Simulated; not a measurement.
# Two self-consistent states of EuNi2H2

Aim: solve EuNi2H2 (a known structure type filled with other elements, at an estimated volume) from each of its saved states, at one geometry and mesh, and see which is lowest and how they differ.

Method: DFT, PBE, plane waves, PAW.

## Step 1: The system as given

The structure is hexagonal, space group P6/mmm (No. 191). Conventional cell: a = 3.923 Å, b = 3.923 Å, c = 4.005 Å, α = 90.00°, β = 90.00°, γ = 120.00°. Ni (site symmetry -6m2) has 2 H at 2.00 Å and 3 Ni at 2.26 to 2.27 Å as nearest neighbours. Around Eu (site symmetry 6/mmm) lie 6 H at 2.26 to 2.27 Å.

Its coordinates follow in the input file.

The states: A, no atom with a moment over 0.3 μB (no spin polarisation); B, Eu5 up (collinear spin). Each run reads its own saved solution as saved_state.

## Step 2: Run from state A

Input file input.yaml:

```yaml
crystal:
  lattice:
    - [3.923268, 0.0, 0.0]
    - [-1.961634, 3.39765151, 0.0]
    - [0.0, 0.0, 4.00538334]
  atoms:
    - { symbol: Ni, position: [0.3333, 0.6667, 0.5] }
    - { symbol: Ni, position: [0.6666, 0.3333, 0.5] }
    - { symbol: H, position: [0.6667, 0.3333, 0.0] }
    - { symbol: H, position: [0.3334, 0.6667, 0.0] }
    - { symbol: Eu, position: [0.0, 0.0, 0.0] }
kpoints:
  mp_grid: { grid: [7, 7, 6], shift: [0, 0, 0] }
magnetization:
  spin_polarized: false
scf:
  occupations: { method: fermi_dirac }
  lower_state_search: "off"
  max_iter: 200
hamiltonian:
  pseudopotentials: { kind: paw }
  xc: pbe
basis:
  ecutwfc: 420
  fft_grid_basis: typed
output:
  forces: true
  stress: true
  eigenvalues: true
  bader: true
  populations: true
  elf: true
  write_potential: true
  volumetric_format: npy
  dos:
    e_range: [-12, 8]
    de: 0.05
    projected: { site_lists: { Eu: [Eu], H: [H], Ni: [Ni] } }
  write_density: true
checkpoint:
  read: saved_state
```

Started as:

```bash
dft run input.yaml --threads 1 --pin off --max-ram 2560MiB --backend cpu --events-out ev --progress --plain --runs-dir out
```

The log of the run, cut to the lines that bear on the results:

```text
Warning: checkpoint.read: basis.xc_grid differs: saved 1, current 2 (points along each axis for each point of the dense box; where the key is left out runs that use forces, runs that use the stress, dielectric runs by a finite field, finite-displacement phonons, runs of [...]
Warning: RAYON_NUM_THREADS=1 ignored (pool sized by the plan → 1); use --threads N
Eu: projections on atomic orbitals take those of the free atom [Kr 4d10] 4f7 5s2 5p6 5d0 6s2, of charge +0.00 (hamiltonian.pseudopotentials.projection_atoms); the dataset's partial waves leave at most 1.0e-3 of an orbital's norm unspanned inside its sphere
band count auto-derived: 35 (N_el = 55.0; filled up to band 28; 33 by the electrons, moments and atoms)
[...]
Pseudopotentials: kind: paw
Pseudopotential: Ni, paw, valence charge 18, recommended cutoff 420 eV (normal), Ni.paw
Pseudopotential: H, paw, valence charge 1, recommended cutoff 420 eV (normal), H.paw
Pseudopotential: Eu, paw, valence charge 17, recommended cutoff 420 eV (normal), Eu.paw
Functional definition: PBE
[...]
Crystal: 5 atoms, lattice volume = 53.391 Å³
Basis set: ecut = 420 eV, 1057 PW (Γ), exchange–correlation on 54×54×54 points (8 copies of the dense FFT grid, shifted against one another)
Bands: 35, of which v1, the nominal top of the filled ones, is band 28 counted from 1 (27 counted from 0)
Symmetry: 4 space group operations
Space group: Amm2 (ITA 38), of the structure as read, at distance tolerance 3.8e-5 Å
k-points: 64 of 294 (time reversal used)
[...]
SCF iter   1: F=—  HF=-20472.114688 eV  |F-HF|=—  |Δ(HF+E_count)|=         —  Δρ=1.12e-2  dr2=5.92e-2  ethr=1.09e-4  ⟨swp⟩=1.9  Hψ=11185  notcnv=0
[...]
SCF iter  10: F=-20472.119501 eV  HF=-20472.119501 eV  |F-HF|=2.09e-8  |Δ(HF+E_count)|=   4.34e-8  Δρ=1.14e-5  dr2=3.50e-8  ethr=1.82e-10  ⟨swp⟩=9.7  Hψ=16982  notcnv=0
[...]
SCF converged after 10 iterations
Free energy (F): -20472.119501 eV
[...]
E sigma→0 (E₀):  -20471.690200 eV
Entropy (-TS):   -0.858600 eV (-171.720 meV/atom)
Fermi energy:    15.072194 eV
[...]
--- Forces (eV/Å), atoms counted from 1 ---
  atom   1  Ni     0.00066488    -0.00227334    -0.00000000
  atom   2  Ni     0.00066488     0.00227334     0.00000000
  atom   3  H     -0.00101879     0.00050168    -0.00000000
  atom   4  H     -0.00101879    -0.00050168     0.00000000
  atom   5  Eu     0.00070796     0.00000000    -0.00000000
[...]
--- Stress (GPa, compression-positive) ---
       10.081565       0.000000       0.000000
        0.000000      10.090248       0.000000
        0.000000       0.000000      -8.270835
  P = ⅓ Tr σ = 3.9670 GPa (39.670 kbar)
--- Band table (eV; the first three rows and the last of 64) ---
[...]
--- Löwdin populations: 5 sites ---
  site symbol       q [e]
     0     Ni     17.5188
     1     Ni     17.5188
     2      H      1.0492
     3      H      1.0492
     4     Eu     17.6070
  spilling = 0.004674 (of n_electrons = 55.000000)
--- Bader charges: 5 sites ---
  site symbol  charge [e]  shift [e]
     0     Ni     -0.2989     0.0011
     1     Ni     -0.2989     0.0011
     2      H     -0.4036     0.0011
     3      H     -0.4036     0.0011
     4     Eu      1.4051     0.0000
  estimated error of the sums over rays = 6.5e-4 e
```

It took 31 s on 1 thread of an x86-64 CPU, shared host; peak memory 0.48 GiB.

## Step 3: What state A looks like

Counts of states in windows (eV from the Fermi level; tetrahedra), total and projected:

```tsv
from	to	total	Eu d	Eu f	H s	Ni d
-8.0	-7.0	0.32	0.03	0.00	0.11	0.01
-7.0	-6.0	0.68	0.12	0.00	0.26	0.03
-6.0	-5.0	1.26	0.33	0.01	0.51	0.12
-5.0	-4.0	1.72	0.47	0.03	0.51	0.32
-4.0	-3.0	2.98	0.46	0.07	0.32	1.82
-3.0	-2.0	6.87	0.26	0.13	0.06	6.24
-2.0	-1.0	6.08	0.48	0.21	0.08	4.84
-1.0	0.0	9.39	0.26	4.58	0.11	4.24
0.0	1.0	11.12	0.52	8.75	0.19	1.42
1.0	2.0	1.90	0.94	0.13	0.05	0.32
```

The bands computed are complete only to about 3.1 eV above the Fermi level.

By element, from the tables in the log (a charge is positive for electrons lost):

```tsv
element	atoms	Bader charge (e)	Bader volume (Å³)	Löwdin charge (e)
Ni	2	-0.30	13.8	+0.48
H	2	-0.40	4.9	-0.05
Eu	1	+1.41	15.9	-0.61
```

The Löwdin projection spills 0.5 % of the electrons and depends on the orbitals chosen; where it disagrees with Bader's partition, neither is an observable.

## Step 4: Run from state B

Changes to input.yaml since step 2:

```diff
@@ -13,4 +13,18 @@
   mp_grid: { grid: [7, 7, 6], shift: [0, 0, 0] }
+  band_path:
+    path:
+      - [0.0, 0.0, 0.0]
+      - [0.4999999, 1.3e-07, 0.0]
+      - [0.33333327, 0.33333353, 0.0]
+      - [0.0, 0.0, 0.0]
+      - [0.0, 0.0, 0.5]
+      - [0.4999999, 1.3e-07, 0.5]
+      - [0.33333327, 0.33333353, 0.5]
+      - [0.0, 0.0, 0.5]
+      - [0.4999999, 1.3e-07, 0.5]
+      - [0.4999999, 1.3e-07, 0.0]
+      - [0.33333327, 0.33333353, 0.5]
+    npoints: 6
 magnetization:
-  spin_polarized: false
+  spin_polarized: true
 scf:
```

Started as:

```bash
dft run input.yaml --threads 1 --pin off --max-ram 2560MiB --backend cpu --events-out ev --progress --plain --runs-dir out
```

The log of the run, cut to the lines that bear on the results:

```text
Warning: checkpoint.read: basis.xc_grid differs: saved 1, current 2 (points along each axis for each point of the dense box; where the key is left out runs that use forces, runs that use the stress, dielectric runs by a finite field, finite-displacement phonons, runs of [...]
Warning: RAYON_NUM_THREADS=1 ignored (pool sized by the plan → 1); use --threads N
Eu: projections on atomic orbitals take those of the free atom [Kr 4d10] 4f7 5s2 5p6 5d0 6s2, of charge +0.00 (hamiltonian.pseudopotentials.projection_atoms); the dataset's partial waves leave at most 1.0e-3 of an orbital's norm unspanned inside its sphere
[...]
[... 5 set-up lines as earlier in the session ...]
[...]
Crystal: 5 atoms, lattice volume = 53.391 Å³
[...]
  atom   1  Ni     0.00089176    -0.00242267    -0.00000000
  atom   2  Ni     0.00089176     0.00242267     0.00000000
  atom   3  H     -0.00120996     0.00055466    -0.00000000
  atom   4  H     -0.00120996    -0.00055466     0.00000000
  atom   5  Eu     0.00063638     0.00000000    -0.00000000
[...]
--- Stress (GPa, compression-positive) ---
       16.660061       0.000000      -0.000000
        0.000000      16.665838       0.000000
       -0.000000       0.000000      -5.664265
  P = ⅓ Tr σ = 9.2205 GPa (92.205 kbar)
--- Band table (eV; the first three rows and the last of 128) ---
[...]
--- Löwdin populations: 5 sites ---
  site symbol       q [e]    m [muB]
     0     Ni     17.5464     0.0740
     1     Ni     17.5464     0.0740
     2      H      1.0636    -0.0262
     3      H      1.0636    -0.0262
     4     Eu     17.5241     6.6067
  spilling = 0.004652 (of n_electrons = 55.000000)
--- Bader charges: 5 sites ---
  site symbol  charge [e]  shift [e]    m [muB]
     0     Ni     -0.2801     0.0011     0.1178
     1     Ni     -0.2801     0.0011     0.1178
     2      H     -0.4026     0.0011    -0.0025
     3      H     -0.4026     0.0011    -0.0025
     4     Eu      1.3656     0.0000     6.4806
  estimated error of the sums over rays = 6.3e-4 e
```

Run time: 50 s. Hardware: 1 thread of an x86-64 CPU, shared host; peak memory 0.5 GiB.

## Step 5: What state B looks like

States per cell by energy window, from dos.tsv and pdos.tsv (tetrahedra; eV from the Fermi level):

```tsv
from	to	total	up	down	Eu d	Eu f	H s	Ni s	Ni d
-8.0	-7.0	0.28	0.16	0.12	0.03	0.00	0.09	0.06	0.00
-7.0	-6.0	0.61	0.34	0.27	0.10	0.00	0.23	0.10	0.02
-6.0	-5.0	1.16	0.63	0.53	0.30	0.01	0.46	0.13	0.11
-5.0	-4.0	1.92	0.86	1.05	0.51	0.02	0.57	0.36	0.36
-4.0	-3.0	2.73	1.55	1.18	0.43	0.06	0.36	0.20	1.61
-3.0	-2.0	6.95	3.43	3.52	0.25	0.10	0.07	0.12	6.30
-2.0	-1.0	5.84	3.11	2.73	0.45	0.22	0.08	0.20	4.65
-1.0	0.0	11.51	8.82	2.68	0.27	6.33	0.12	0.14	4.57
0.0	1.0	2.53	1.39	1.15	0.47	0.30	0.18	0.13	1.34
1.0	2.0	1.72	0.92	0.80	0.81	0.08	0.05	0.13	0.32
```

The bands computed are complete only to about 3.1 eV above the Fermi level.

By element, from the tables in the log (a charge is positive for electrons lost):

```tsv
element	atoms	Bader charge (e)	Bader volume (Å³)	Löwdin charge (e)	Bader moment, size (μB)
Ni	2	-0.28	13.8	+0.45	0.12
H	2	-0.40	4.9	-0.06	0.00
Eu	1	+1.37	15.9	-0.52	6.48
```

The Löwdin projection spills 0.5 % of the electrons and depends on the orbitals chosen; where it disagrees with Bader's partition, neither is an observable.

The main site moments: Eu5 up.

## Step 6: The states side by side

```tsv
state	free energy (meV/atom)	largest site moment (μB)	size of the net moment (μB/cell)	gap (eV)	pressure (GPa)	largest force (eV/Å)	SCF cycles
A	1195.0	–	–	metal	4.0	0.00	10
B	0.0	6.48	6.71	metal	9.2	0.00	15
```

What this shows: State B lies lowest, 1195.0 meV per atom under state A. At the same volume their pressures differ by 5.3 GPa. Not all runs allow spin: where it is off, the gap in energy is mostly the cost of forbidding moments, not two ends of one search.

Keep in mind: an open f shell without a U or exact exchange, whose levels then sit too near the Fermi level; open f shell without moments.
